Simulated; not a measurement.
# Ta3W: from a guess to a relaxed structure, part 2 of 4

Aim: relax a trial structure of Ta3W and see where it ends.

DFT PBE, scalar-relativistic, plane waves, PAW. Earlier steps stand in the parts before.

### 3 A loose first relaxation

File input.yaml:

```yaml
crystal:
  lattice:
    - [1.72567919, -3.71234129, 0.0]
    - [1.72567919, 3.71234129, 0.0]
    - [0.0, 0.0, 6.35461519]
  atoms:
    - { symbol: Ta, position: [0.5, 0.5, 0.0] }
    - { symbol: Ta, position: [0.83970991, 0.16029009, 0.0] }
    - { symbol: Ta, position: [0.16029009, 0.83970991, 0.0] }
    - { symbol: W, position: [0.0, 0.0, 0.5] }
basis:
  ecutwfc: 420
kpoints:
  mp_grid: { grid: [6, 6, 4] }
hamiltonian:
  xc: pbe
scf:
  occupations: { method: gaussian, width: 0.1 }
  lower_state_search: "off"
output:
  forces: true
  stress: true
  eigenvalues: true
relax:
  adjacent_minimum: "off"
  f_tol: 0.04
  max_steps: 70
  cell: { stress_tol: 0.4 }
```

Started as:

```console
dft run input.yaml --threads 1 --pin off --max-ram 2560MiB --backend cpu --events-out ev --progress --plain --runs-dir out
```

The program printed:

```text
Warning: RAYON_NUM_THREADS=1 ignored (pool sized by the plan → 1); use --threads N
Engine: dft, aarch64-unknown-linux-gnu
Pseudopotentials: kind: paw
Pseudopotential: Ta, paw, valence charge 13, recommended cutoff 420 eV (normal), Ta.paw
Pseudopotential: W, paw, valence charge 14, recommended cutoff 420 eV (normal), W.paw
Functional definition: PBE
  parameter kappa = 0.804
  parameter beta = 0.06672455060314922
  exchange = pbe_x(kappa = kappa, mu = beta*pi^2/3)
  correlation = pbe_c(beta = beta)
Crystal: 4 atoms, lattice volume = 81.419 Å³
Basis set: ecut = 420 eV, 1597 PW (Γ), exchange–correlation on 60×60×90 points (8 copies of the dense FFT grid, shifted against one another)
Bands: 32, of which v1, the nominal top of the filled ones, is band 27 counted from 1 (26 counted from 0)
Symmetry: 8 space group operations
Space group: Cmmm (ITA 65), of the structure as read, at distance tolerance 4.3e-5 Å
k-points: 39 of 144
Non-local potential: Ta, projectors of the file, l = 0: 3, l = 1: 2, l = 2: 2, l = 3: 1
Non-local potential: W, projectors of the file, l = 0: 3, l = 1: 2, l = 2: 2, l = 3: 1
PAW form: soft (Blöchl's): semilocal exchange-correlation on the pseudo side does not see the compensation charge
PAW one-centre angular grid: Ta, 590 points (default); XC on 64 Gauss nodes
PAW one-centre angular grid: W, 590 points (default); XC on 64 Gauss nodes
Initial density: superposition of atomic densities (neutral atoms: chi_scale 0, normalization atom), corrected by the library's trained network
Initial wavefunctions: pseudopotential atomic-orbital guess
Functional: x = pbe(κ = 0.804, μ = 0.2195149727645171), c = pbe(β = 0.06672455060314922)
SCF iter   1: F=—  HF=-40156.790180 eV  |F-HF|=—  |Δ(HF+E_count)|=         —  Δρ=2.83e-2  dr2=5.75e-1  ethr=1.77e-3  ⟨swp⟩=5.8  Hψ=5231  notcnv=0
preconditioner: auto → Kerker (q_TF=auto, 2.540 Å⁻¹)  [metal: Δε(μ)=0.020 eV  Ē_g=4.397 eV  σ=0.100 eV  W_gap=0.11  n_scr=22 (ndim 8)  ℏωp=18.9 eV  f_vac=0.000  D(μ)=4.16/eV (n_scr^D=36)]
SCF iter   2: F=—  HF=-40156.673558 eV  |F-HF|=—  |Δ(HF+E_count)|=   1.17e-1  Δρ=1.46e-2  dr2=1.69e-1  ethr=1.08e-3  ⟨swp⟩=2.0  Hψ=1691  notcnv=0  defer=11
SCF iter   3: F=—  HF=-40156.638072 eV  |F-HF|=—  |Δ(HF+E_count)|=   3.55e-2  Δρ=2.88e-3  dr2=7.22e-3  ethr=3.19e-4  ⟨swp⟩=2.8  Hψ=2179  notcnv=0  defer=12
SCF iter   4: F=—  HF=-40156.638299 eV  |F-HF|=—  |Δ(HF+E_count)|=   2.27e-4  Δρ=7.49e-4  dr2=4.95e-4  ethr=1.36e-5  ⟨swp⟩=2.1  Hψ=1762  notcnv=0  defer=16
SCF iter   5: F=—  HF=-40156.638355 eV  |F-HF|=—  |Δ(HF+E_count)|=   5.57e-5  Δρ=1.49e-4  dr2=2.92e-5  ethr=9.34e-7  ⟨swp⟩=2.0  Hψ=1630  notcnv=0  defer=16
SCF iter   6: F=—  HF=-40156.638365 eV  |F-HF|=—  |Δ(HF+E_count)|=   1.05e-5  Δρ=3.71e-5  dr2=1.69e-6  ethr=5.51e-8  ⟨swp⟩=1.6  Hψ=1297  notcnv=0  defer=20
SCF iter   7: F=—  HF=-40156.638366 eV  |F-HF|=—  |Δ(HF+E_count)|=   2.16e-7  Δρ=1.11e-5  dr2=1.17e-7  ethr=3.18e-9  ⟨swp⟩=2.1  Hψ=1623  notcnv=0  defer=20
SCF iter   8: F=-40156.638366 eV  HF=-40156.638366 eV  |F-HF|=3.14e-9  |Δ(HF+E_count)|=   2.00e-8  Δρ=3.45e-6  dr2=1.35e-8  ethr=1.89e-10  ⟨swp⟩=8.0  Hψ=4609  notcnv=0
SCF 1 converged in 8 iterations: F = -40156.638366 eV  dr2 = 1.35e-8
relax step   1: F+E_penalty+E_count = -40156.63836569 eV  Δ(F+E_penalty+E_count) = +0.000e0 eV  max|allowed force component| = 5.215e0 eV/Å  Δτ_max = 0.0000 Å  P = +94.864 GPa  Ω = 81.419 Å³  (8 SCF iters, dr2 threshold 1.00e-7 eV, accepted)
Crystal: 4 atoms, lattice volume = 87.602 Å³
Basis set: ecut = 420 eV, 1711 PW (Γ), exchange–correlation on 60×60×90 points (8 copies of the dense FFT grid, shifted against one another)
Initial density: handed on by an earlier stage of this run
Initial wavefunctions: those handed on with the density
SCF iter   1: F=—  HF=-40163.399302 eV  |F-HF|=—  |Δ(HF+E_count)|=         —  Δρ=4.85e-2  dr2=1.19e1  ethr=3.10e-3  ⟨swp⟩=7.2  Hψ=5666  notcnv=0
preconditioner: auto → Kerker (q_TF=auto, 2.509 Å⁻¹)  [metal: Δε(μ)=0.007 eV  Ē_g=3.790 eV  σ=0.100 eV  W_gap=0.04  n_scr=22 (ndim 8)  ℏωp=18.2 eV  f_vac=0.000  D(μ)=7.63/eV (n_scr^D=96)]
SCF iter   2: F=—  HF=-40162.919166 eV  |F-HF|=—  |Δ(HF+E_count)|=   4.80e-1  Δρ=2.30e-2  dr2=2.73e0  ethr=3.10e-3  ⟨swp⟩=1.0  Hψ=1561  notcnv=0
SCF iter   3: F=—  HF=-40162.718516 eV  |F-HF|=—  |Δ(HF+E_count)|=   2.01e-1  Δρ=7.80e-3  dr2=2.85e-1  ethr=3.10e-3  ⟨swp⟩=1.6  Hψ=1282  notcnv=0  defer=2
SCF iter   4: F=—  HF=-40162.689350 eV  |F-HF|=—  |Δ(HF+E_count)|=   2.92e-2  Δρ=2.79e-3  dr2=2.06e-2  ethr=5.37e-4  ⟨swp⟩=1.6  Hψ=1592  notcnv=0  defer=10
SCF iter   5: F=—  HF=-40162.685856 eV  |F-HF|=—  |Δ(HF+E_count)|=   3.49e-3  Δρ=7.10e-4  dr2=1.66e-3  ethr=3.89e-5  ⟨swp⟩=2.3  Hψ=1542  notcnv=0  defer=10
SCF iter   6: F=—  HF=-40162.685637 eV  |F-HF|=—  |Δ(HF+E_count)|=   2.19e-4  Δρ=2.13e-4  dr2=5.98e-5  ethr=3.13e-6  ⟨swp⟩=2.1  Hψ=1528  notcnv=0  defer=10
SCF iter   7: F=—  HF=-40162.685641 eV  |F-HF|=—  |Δ(HF+E_count)|=   4.37e-6  Δρ=7.32e-5  dr2=1.25e-5  ethr=1.13e-7  ⟨swp⟩=2.0  Hψ=1634  notcnv=0  defer=11
SCF iter   8: F=—  HF=-40162.685641 eV  |F-HF|=—  |Δ(HF+E_count)|=   6.49e-7  Δρ=4.03e-5  dr2=4.06e-6  ethr=2.37e-8  ⟨swp⟩=1.6  Hψ=1281  notcnv=0  defer=11
SCF iter   9: F=-40162.685640 eV  HF=-40162.685640 eV  |F-HF|=5.10e-8  |Δ(HF+E_count)|=   5.16e-7  Δρ=8.00e-6  dr2=8.72e-8  ethr=7.55e-10  ⟨swp⟩=6.7  Hψ=5393  notcnv=0
SCF 2 converged in 9 iterations: F = -40162.685640 eV  dr2 = 8.72e-8
relax step   2: F+E_penalty+E_count = -40162.68564002 eV  Δ(F+E_penalty+E_count) = -6.047e0 eV  max|allowed force component| = 8.226e-1 eV/Å  Δτ_max = 0.0319 Å  P = +56.212 GPa  Ω = 87.602 Å³  energy of the carried Pulay correction = -3.412e-3 eV  (9 SCF iters, dr2 threshold 4.00e-7 eV, accepted)
Crystal: 4 atoms, lattice volume = 92.261 Å³
Basis set: ecut = 420 eV, 1835 PW (Γ), exchange–correlation on 60×60×90 points (8 copies of the dense FFT grid, shifted against one another)
SCF iter   1: F=—  HF=-40167.439028 eV  |F-HF|=—  |Δ(HF+E_count)|=         —  Δρ=2.85e-2  dr2=4.02e0  ethr=3.10e-3  ⟨swp⟩=7.4  Hψ=5770  notcnv=0
preconditioner: auto → Kerker (q_TF=auto, 2.488 Å⁻¹)  [metal: Δε(μ)=0.021 eV  Ē_g=3.551 eV  σ=0.100 eV  W_gap=0.12  n_scr=22 (ndim 8)  ℏωp=17.7 eV  f_vac=0.000  D(μ)=5.63/eV (n_scr^D=56)]
SCF iter   2: F=—  HF=-40167.254344 eV  |F-HF|=—  |Δ(HF+E_count)|=   1.85e-1  Δρ=1.64e-2  dr2=1.38e0  ethr=3.10e-3  ⟨swp⟩=1.0  Hψ=1560  notcnv=0
SCF iter   3: F=—  HF=-40167.134774 eV  |F-HF|=—  |Δ(HF+E_count)|=   1.20e-1  Δρ=3.12e-3  dr2=2.07e-2  ethr=2.60e-3  ⟨swp⟩=1.6  Hψ=1278  notcnv=0
SCF iter   4: F=—  HF=-40167.131160 eV  |F-HF|=—  |Δ(HF+E_count)|=   3.61e-3  Δρ=9.47e-4  dr2=2.06e-3  ethr=3.91e-5  ⟨swp⟩=1.6  Hψ=1611  notcnv=0  defer=5
SCF iter   5: F=—  HF=-40167.130869 eV  |F-HF|=—  |Δ(HF+E_count)|=   2.91e-4  Δρ=2.95e-4  dr2=2.12e-4  ethr=3.89e-6  ⟨swp⟩=2.0  Hψ=1651  notcnv=0  defer=5
SCF iter   6: F=—  HF=-40167.130861 eV  |F-HF|=—  |Δ(HF+E_count)|=   8.18e-6  Δρ=8.76e-5  dr2=1.33e-5  ethr=4.00e-7  ⟨swp⟩=1.8  Hψ=1318  notcnv=0  defer=5
SCF iter   7: F=—  HF=-40167.130860 eV  |F-HF|=—  |Δ(HF+E_count)|=   8.87e-7  Δρ=2.37e-5  dr2=8.84e-7  ethr=2.51e-8  ⟨swp⟩=2.0  Hψ=1576  notcnv=0  defer=5
SCF iter   8: F=-40167.130860 eV  HF=-40167.130860 eV  |F-HF|=5.95e-8  |Δ(HF+E_count)|=   2.71e-8  Δρ=7.12e-6  dr2=1.28e-7  ethr=7.55e-10  ⟨swp⟩=7.8  Hψ=5197  notcnv=0
SCF 3 converged in 8 iterations: F = -40167.130860 eV  dr2 = 1.28e-7
relax step   3: F+E_penalty+E_count = -40167.13086021 eV  Δ(F+E_penalty+E_count) = -4.445e0 eV  max|allowed force component| = 1.225e-1 eV/Å  Δτ_max = 0.0034 Å  P = +30.476 GPa  Ω = 92.261 Å³  energy of the carried Pulay correction = -5.824e-3 eV  (8 SCF iters, dr2 threshold 4.00e-7 eV, accepted)
[... from here on, the SCF cycles and remarks between the steps are left out ...]
relax step   4: F+E_penalty+E_count = -40170.14715351 eV  Δ(F+E_penalty+E_count) = -3.016e0 eV  max|allowed force component| = 1.040e-1 eV/Å  Δτ_max = 0.0007 Å  P = +16.585 GPa  Ω = 94.018 Å³  energy of the carried Pulay correction = -6.701e-3 eV  (7 SCF iters, dr2 threshold 4.00e-7 eV, accepted)
relax step   5: F+E_penalty+E_count = -40172.14153969 eV  Δ(F+E_penalty+E_count) = -1.994e0 eV  max|allowed force component| = 1.330e-1 eV/Å  Δτ_max = 0.0029 Å  P = +9.889 GPa  Ω = 93.857 Å³  energy of the carried Pulay correction = -6.621e-3 eV  (6 SCF iters, dr2 threshold 4.00e-7 eV, accepted)
relax step   6: F+E_penalty+E_count = -40173.63047329 eV  Δ(F+E_penalty+E_count) = -1.489e0 eV  max|allowed force component| = 4.957e-2 eV/Å  Δτ_max = 0.0036 Å  P = +6.449 GPa  Ω = 92.507 Å³  energy of the carried Pulay correction = -5.948e-3 eV  (7 SCF iters, dr2 threshold 4.00e-7 eV, accepted)
relax step   7: F+E_penalty+E_count = -40174.73359975 eV  Δ(F+E_penalty+E_count) = -1.103e0 eV  max|allowed force component| = 1.639e-1 eV/Å  Δτ_max = 0.0023 Å  P = +5.037 GPa  Ω = 90.496 Å³  energy of the carried Pulay correction = -4.926e-3 eV  (7 SCF iters, dr2 threshold 4.00e-7 eV, accepted)
relax step   8: F+E_penalty+E_count = -40175.53700144 eV  Δ(F+E_penalty+E_count) = -8.034e-1 eV  max|allowed force component| = 4.943e-1 eV/Å  Δτ_max = 0.0041 Å  P = +4.942 GPa  Ω = 88.182 Å³  energy of the carried Pulay correction = -3.720e-3 eV  (7 SCF iters, dr2 threshold 4.00e-7 eV, accepted)
relax step   9: F+E_penalty+E_count = -40176.10955962 eV  Δ(F+E_penalty+E_count) = -5.726e-1 eV  max|allowed force component| = 6.901e-1 eV/Å  Δτ_max = 0.0225 Å  P = +2.996 GPa  Ω = 86.845 Å³  energy of the carried Pulay correction = -3.008e-3 eV  (7 SCF iters, dr2 threshold 4.00e-7 eV, accepted)
relax step  10: F+E_penalty+E_count = -40176.43712768 eV  Δ(F+E_penalty+E_count) = -3.276e-1 eV  max|allowed force component| = 7.811e-1 eV/Å  Δτ_max = 0.0525 Å  P = +1.064 GPa  Ω = 84.672 Å³  energy of the carried Pulay correction = -1.827e-3 eV  (7 SCF iters, dr2 threshold 4.00e-7 eV, accepted)
relax step  11: F+E_penalty+E_count = -40176.82472991 eV  Δ(F+E_penalty+E_count) = -3.876e-1 eV  max|allowed force component| = 6.854e-1 eV/Å  Δτ_max = 0.0915 Å  P = -2.061 GPa  Ω = 81.791 Å³  energy of the carried Pulay correction = -2.124e-4 eV  (8 SCF iters, dr2 threshold 4.00e-7 eV, accepted)
relax step  12: F+E_penalty+E_count = -40177.11596981 eV  Δ(F+E_penalty+E_count) = -2.912e-1 eV  max|allowed force component| = 9.762e-1 eV/Å  Δτ_max = 0.0590 Å  P = +4.612 GPa  Ω = 75.958 Å³  energy of the carried Pulay correction = +3.237e-3 eV  (6 SCF iters, dr2 threshold 4.00e-7 eV, accepted)
relax step  13: F+E_penalty+E_count = -40176.75442293 eV  Δ(F+E_penalty+E_count) = +3.615e-1 eV  max|allowed force component| = 2.323e-1 eV/Å  Δτ_max = 0.1552 Å  P = -6.538 GPa  Ω = 74.574 Å³  energy of the carried Pulay correction = +4.094e-3 eV  (7 SCF iters, dr2 threshold 4.00e-7 eV, rejected (line search))
relax step  14: F+E_penalty+E_count = -40177.19696304 eV  Δ(F+E_penalty+E_count) = -8.099e-2 eV  max|allowed force component| = 2.997e-1 eV/Å  Δτ_max = 0.0798 Å  P = -3.586 GPa  Ω = 77.244 Å³  energy of the carried Pulay correction = +2.455e-3 eV  (8 SCF iters, accepted)
relax step  15: F+E_penalty+E_count = -40177.19351419 eV  Δ(F+E_penalty+E_count) = +3.449e-3 eV  max|allowed force component| = 1.657e-1 eV/Å  Δτ_max = 0.0097 Å  P = +3.472 GPa  Ω = 75.318 Å³  energy of the carried Pulay correction = +3.631e-3 eV  (6 SCF iters, dr2 threshold 4.00e-7 eV, rejected (line search))
relax step  16: F+E_penalty+E_count = -40177.21489459 eV  Δ(F+E_penalty+E_count) = -1.793e-2 eV  max|allowed force component| = 1.872e-2 eV/Å  Δτ_max = 0.0148 Å  P = -0.052 GPa  Ω = 76.304 Å³  energy of the carried Pulay correction = +3.025e-3 eV  (7 SCF iters, accepted)
relax step  17: F+E_penalty+E_count = -40177.82109154 eV  Δ(F+E_penalty+E_count) = -6.062e-1 eV  max|allowed force component| = 1.343e-2 eV/Å  Δτ_max = 0.0000 Å  P = +9.080 GPa  Ω = 76.304 Å³  stress off target by 1.42e1 GPa  SCF on the basis re-selected at this cell (its energy is not comparable with the rows above)  (7 SCF iters)
relax step  18: F+E_penalty+E_count = -40177.92173960 eV  Δ(F+E_penalty+E_count) = -1.006e-1 eV  max|allowed force component| = 4.844e-2 eV/Å  Δτ_max = 0.0006 Å  P = +5.877 GPa  Ω = 77.379 Å³  energy of the carried Pulay correction = -3.896e-4 eV  (6 SCF iters, dr2 threshold 4.00e-7 eV, accepted)
relax step  19: F+E_penalty+E_count = -40178.01958347 eV  Δ(F+E_penalty+E_count) = -9.784e-2 eV  max|allowed force component| = 1.838e-2 eV/Å  Δτ_max = 0.0013 Å  P = +3.036 GPa  Ω = 78.227 Å³  energy of the carried Pulay correction = -7.002e-4 eV  (6 SCF iters, dr2 threshold 4.00e-7 eV, accepted)
relax step  20: F+E_penalty+E_count = -40178.04514048 eV  Δ(F+E_penalty+E_count) = -2.556e-2 eV  max|allowed force component| = 2.329e-2 eV/Å  Δτ_max = 0.0022 Å  P = +0.114 GPa  Ω = 79.285 Å³  energy of the carried Pulay correction = -1.079e-3 eV  (6 SCF iters, dr2 threshold 4.00e-7 eV, accepted)
relax step  21: F+E_penalty+E_count = -40178.04585889 eV  Δ(F+E_penalty+E_count) = -7.184e-4 eV  max|allowed force component| = 1.089e-2 eV/Å  Δτ_max = 0.0044 Å  P = -0.027 GPa  Ω = 79.427 Å³  energy of the carried Pulay correction = -1.128e-3 eV  (6 SCF iters, dr2 threshold 4.00e-7 eV, accepted)
iter 1 solved again at ethr=1.40e-8 eV; its pass at ethr=3.10e-3 eV (dr2=7.40e-6 eV) is discarded
SCF iter   1: F=—  HF=-40178.047199 eV  |F-HF|=—  |Δ(HF+E_count)|=         —  Δρ=3.60e-4  dr2=3.69e-6  ethr=1.40e-8  ⟨swp⟩=3.3  Hψ=8873  notcnv=0
preconditioner: auto → Kerker (q_TF=auto, 2.550 Å⁻¹)  [metal: Δε(μ)=0.017 eV  Ē_g=3.792 eV  σ=0.100 eV  W_gap=0.10  n_scr=26 (ndim 8)  ℏωp=19.1 eV  f_vac=0.000  D(μ)=5.47/eV (n_scr^D=60)]
SCF iter   2: F=—  HF=-40178.047379 eV  |F-HF|=—  |Δ(HF+E_count)|=   1.80e-4  Δρ=1.84e-4  dr2=9.83e-7  ethr=6.96e-9  ⟨swp⟩=1.0  Hψ=1248  notcnv=0
iter 3 did not close the SCF: its close was put off for the readings that it lacked (scf_convergence_deferred on its scf_iter line)
SCF iter   3: F=-40178.047440 eV  HF=-40178.047440 eV  |F-HF|=1.97e-9  |Δ(HF+E_count)|=   6.04e-5  Δρ=2.83e-6  dr2=1.53e-9  ethr=1.85e-9  ⟨swp⟩=2.0  Hψ=2274  notcnv=0
iter 4 did not close the SCF: its close was put off for the readings that it lacked (scf_convergence_deferred on its scf_iter line)
SCF iter   4: F=-40178.047440 eV  HF=-40178.047440 eV  |F-HF|=5.82e-11  |Δ(HF+E_count)|=   2.12e-9  Δρ=4.77e-7  dr2=9.09e-11  ethr=2.88e-12  ⟨swp⟩=2.0  Hψ=1660  notcnv=0
iter 5 did not close the SCF: its close was put off for the readings that it lacked (scf_convergence_deferred on its scf_iter line)
SCF iter   5: F=-40178.047440 eV  HF=-40178.047440 eV  |F-HF|=7.28e-12  |Δ(HF+E_count)|=  7.28e-11  Δρ=1.01e-7  dr2=7.08e-12  ethr=1.00e-12  ⟨swp⟩=1.0  Hψ=1248  notcnv=0
iter 6 did not close the SCF: its close was put off for the readings that it lacked (scf_convergence_deferred on its scf_iter line)
SCF iter   6: F=-40178.047440 eV  HF=-40178.047440 eV  |F-HF|=7.28e-12  |Δ(HF+E_count)|=  2.18e-11  Δρ=2.36e-8  dr2=6.04e-13  ethr=1.00e-12  ⟨swp⟩=1.0  Hψ=1248  notcnv=0
SCF iter   7: F=-40178.047440 eV  HF=-40178.047440 eV  |F-HF|=1.46e-11  |Δ(HF+E_count)|=  1.46e-11  Δρ=4.34e-9  dr2=2.33e-14  ethr=1.00e-12  ⟨swp⟩=1.0  Hψ=2652  notcnv=0
SCF 22 converged in 7 iterations: F = -40178.047440 eV  dr2 = 2.33e-14
relax step  22: F+E_penalty+E_count = -40178.04743960 eV  Δ(F+E_penalty+E_count) = -1.581e-3 eV  max|allowed force component| = 1.109e-2 eV/Å  Δτ_max = 0.0000 Å  P = -0.016 GPa  Ω = 79.427 Å³  stress off target by 1.58e-1 GPa  SCF on the basis re-selected at this cell (its energy is not comparable with the rows above)  (7 SCF iters)
basis re-selected at this cell: Δ(F+E_penalty+E_count) = -1.581e-3 eV, ΔP = +0.011 GPa vs the last step (what re-selecting the basis moved, of the pressure what is left beyond the Pulay correction that the steps carried, after the strain that the cell walked since its last selection, with what the two solves' SCF thresholds leave and, on support functions, any second-order correction that the steps lacked; it is no measure of the basis error at this ecutwfc). This SCF's stress stands 1.58e-1 GPa from its target on what of the cell is left free (relax.cell.stress_tol is 4.00e-1 GPa) and its largest allowed force component is 1.11e-2 eV/Å (relax.f_tol is 4.00e-2 eV/Å): within both
SCF converged after 7 iterations
Free energy (F): -40178.047440 eV
Harris-Foulkes:  -40178.047440 eV  (|F-HF|=1.46e-11)
Internal energy: -40178.020084 eV  (E = F + TS)
E sigma→0 (E₀):  -40178.033762 eV
Entropy (-TS):   -0.027356 eV (-6.839 meV/atom)
Fermi energy:    17.132339 eV
--- Per-component energies (eV) ---
  E_band       = -540.005703
  E_kinetic    = 1543.847421
  E_local      = -2865.264020  (includes V_loc(G=0)·N_el)
  E_nonlocal   = 48.660811
  E_hartree    = 1021.442511
  E_xc         = -918.913348
  E_vxc        = -846.515489  (∫ρ·V_xc dr)
  E_paw        = -33752.604403  (= ΣΔE_a)
  E_vpaw       = -463.619821  (= ΣTr[D̂ρ^β])
  E_aug_tail   = 0.000370  (compensation charges beyond the density's cutoff)
  E_ewald      = -5255.189426
  E_smearing   = -0.027356  (= −TS)
  E_closure    = 0.000000  (closes the sum)
  Σ components = -40178.047440   (vs F -40178.047440, Δ=0.00e0)
--- Forces (eV/Å), atoms counted from 1 ---
  atom   1  Ta    -0.00000000     0.00000000     0.00000000
  atom   2  Ta     0.00000000    -0.01109029     0.00000000
  atom   3  Ta    -0.00000000     0.01109029    -0.00000000
  atom   4  W      0.00000000     0.00000000     0.00000000
  max |Σ_I F_I| component: 5.52e-30 eV/Å
--- Stress (GPa, compression-positive) ---
       -0.158249       0.000000      -0.000000
        0.000000       0.092234      -0.000000
       -0.000000      -0.000000       0.018356
  P = ⅓ Tr σ = -0.0159 GPa (-0.159 kbar)
--- Band table (eV; the first three rows and the last of 39) ---
  k-point 0: bands = ["-56.1474", "-50.8630", "-50.5060", "-50.3497", "-20.6255", "-20.5409", "-20.3191", "-17.7755", "-17.4394", "-17.2133", "-17.2071", "-17.0727", "-16.9556", "-16.8202", "-16.7877", "-16.2392", "9.1818", "12.3657", "13.4784", "14.3589", "14.6003", "15.5984", "15.6017", "15.7242", "15.7284", "16.1224", "17.3470", "17.6266", "17.9999", "18.9631", "18.9771", "19.3574"]
  k-point 1: bands = ["-56.1422", "-50.8567", "-50.4997", "-50.3430", "-20.6076", "-20.5068", "-20.4590", "-17.7557", "-17.4378", "-17.3649", "-17.2318", "-17.1379", "-17.0036", "-16.9149", "-16.8268", "-16.2294", "10.4681", "13.8296", "14.2046", "14.4520", "14.6429", "14.8034", "15.0340", "16.0547", "16.1734", "16.4471", "17.0824", "17.1794", "17.8015", "18.0201", "18.7489", "19.8119"]
  k-point 2: bands = ["-56.1371", "-50.8503", "-50.4934", "-50.3362", "-20.5929", "-20.5917", "-20.4721", "-17.7359", "-17.5189", "-17.4361", "-17.3047", "-17.2509", "-16.9857", "-16.9493", "-16.8850", "-16.2194", "12.4695", "13.6504", "14.1067", "14.4923", "14.5562", "14.5990", "15.1069", "15.9436", "16.0831", "17.0363", "17.4261", "17.6878", "18.0382", "18.7260", "18.8961", "19.0159"]
  k-point 38: bands = ["-56.1371", "-50.8497", "-50.4938", "-50.3364", "-20.5968", "-20.5920", "-20.4721", "-17.7583", "-17.5130", "-17.3575", "-17.2199", "-17.2131", "-17.0780", "-17.0298", "-16.8883", "-16.2270", "13.1376", "13.2707", "13.9352", "14.8079", "14.8937", "14.9879", "15.1844", "15.5301", "15.6787", "16.0410", "16.2447", "16.9009", "17.5027", "19.3850", "19.7802", "19.9897"]
--- Relaxed structure (20 steps of the walk, 18 accepted, 2 SCFs on fresh bases) ---
  F+E_penalty+E_count = -40178.04743960 eV   max|allowed force component| = 1.109e-2 eV/Å   (the final SCF, on the basis selected at the relaxed cell)
  cell:  # Å, volume = 79.4266 Å³
    - [2.4111164353764845, -5.2042762701347165, -1.3015912592870178e-33]
    - [2.4111164353764845, 5.2042762701347165, -7.448504087487964e-34]
    - [-3.767893066251011e-33, 4.765016992448586e-34, 3.1648796814314766]
  atoms:
    - { symbol: Ta, position: [0.5, 0.5, 4.276423536147513e-50] }
    - { symbol: Ta, position: [0.7965746685870567, 0.20342533141294328, 8.552847072295026e-50] }
    - { symbol: Ta, position: [0.20342533141294328, 0.7965746685870567, 8.552847072295026e-50] }
    - { symbol: W, position: [7.191816810963412e-19, -7.191816810963385e-19, 0.5] }
```

Run time: 2.2 min. Hardware: 1 thread of Arm Neoverse V1, shared host; peak memory 0.41 GiB.

The steps of the relaxation:

| step | energy from step 1 (eV/cell) | largest force component (eV/Å) | pressure (GPa) | volume (Å³) |
| --- | --- | --- | --- | --- |
| 1 | 0.0000 | 5.2148 | 94.86 | 81.42 |
| 2 | -6.0473 | 0.8226 | 56.21 | 87.60 |
| 3 | -10.4925 | 0.1225 | 30.48 | 92.26 |
| 4 | -13.5088 | 0.1040 | 16.59 | 94.02 |
| 5 | -15.5032 | 0.1330 | 9.89 | 93.86 |
| 6 | -16.9921 | 0.0496 | 6.45 | 92.51 |
| 7 | -18.0952 | 0.1639 | 5.04 | 90.50 |
| 8 | -18.8986 | 0.4943 | 4.94 | 88.18 |
| 9 | -19.4712 | 0.6901 | 3.00 | 86.84 |
| 10 | -19.7988 | 0.7811 | 1.06 | 84.67 |
| 11 | -20.1864 | 0.6854 | -2.06 | 81.79 |
| 12 | -20.4776 | 0.9762 | 4.61 | 75.96 |
| 13 | -20.1161 | 0.2323 | -6.54 | 74.57 |
| 14 | -20.5586 | 0.2997 | -3.59 | 77.24 |
| 15 | -20.5551 | 0.1657 | 3.47 | 75.32 |
| 16 | -20.5765 | 0.0187 | -0.05 | 76.30 |
| 17 | -21.1827 | 0.0134 | 9.08 | 76.30 |
| 18 | -21.2834 | 0.0484 | 5.88 | 77.38 |
| 19 | -21.3812 | 0.0184 | 3.04 | 78.23 |
| 20 | -21.4068 | 0.0233 | 0.11 | 79.29 |
| 21 | -21.4075 | 0.0109 | -0.03 | 79.43 |
| 22 | -21.4091 | 0.0111 | -0.02 | 79.43 |

Step 1 is the start. Steps 17, 22 each repeat the geometry before them on a plane-wave basis chosen anew, so the energy can jump there without any move. Steps 13, 15 were tried and not accepted.

Lengths and angles in the start's conventional setting:

|  | before | after | change |
| --- | --- | --- | --- |
| a (Å) | 3.451 | 4.822 | +39.7 % |
| b (Å) | 7.425 | 10.409 | +40.2 % |
| c (Å) | 6.355 | 3.165 | -50.2 % |
| volume (Å³/atom) | 20.35 | 19.86 | -2.4 % |
| shortest distance (Å) | 2.096 | 2.599 | +24.0 % |
| space group (0.01 Å) | Cmmm | Cmmm | same |

The run keeps the 8 symmetry operations of the start, so it could not have lowered the symmetry.

[end of part 2 of 4]
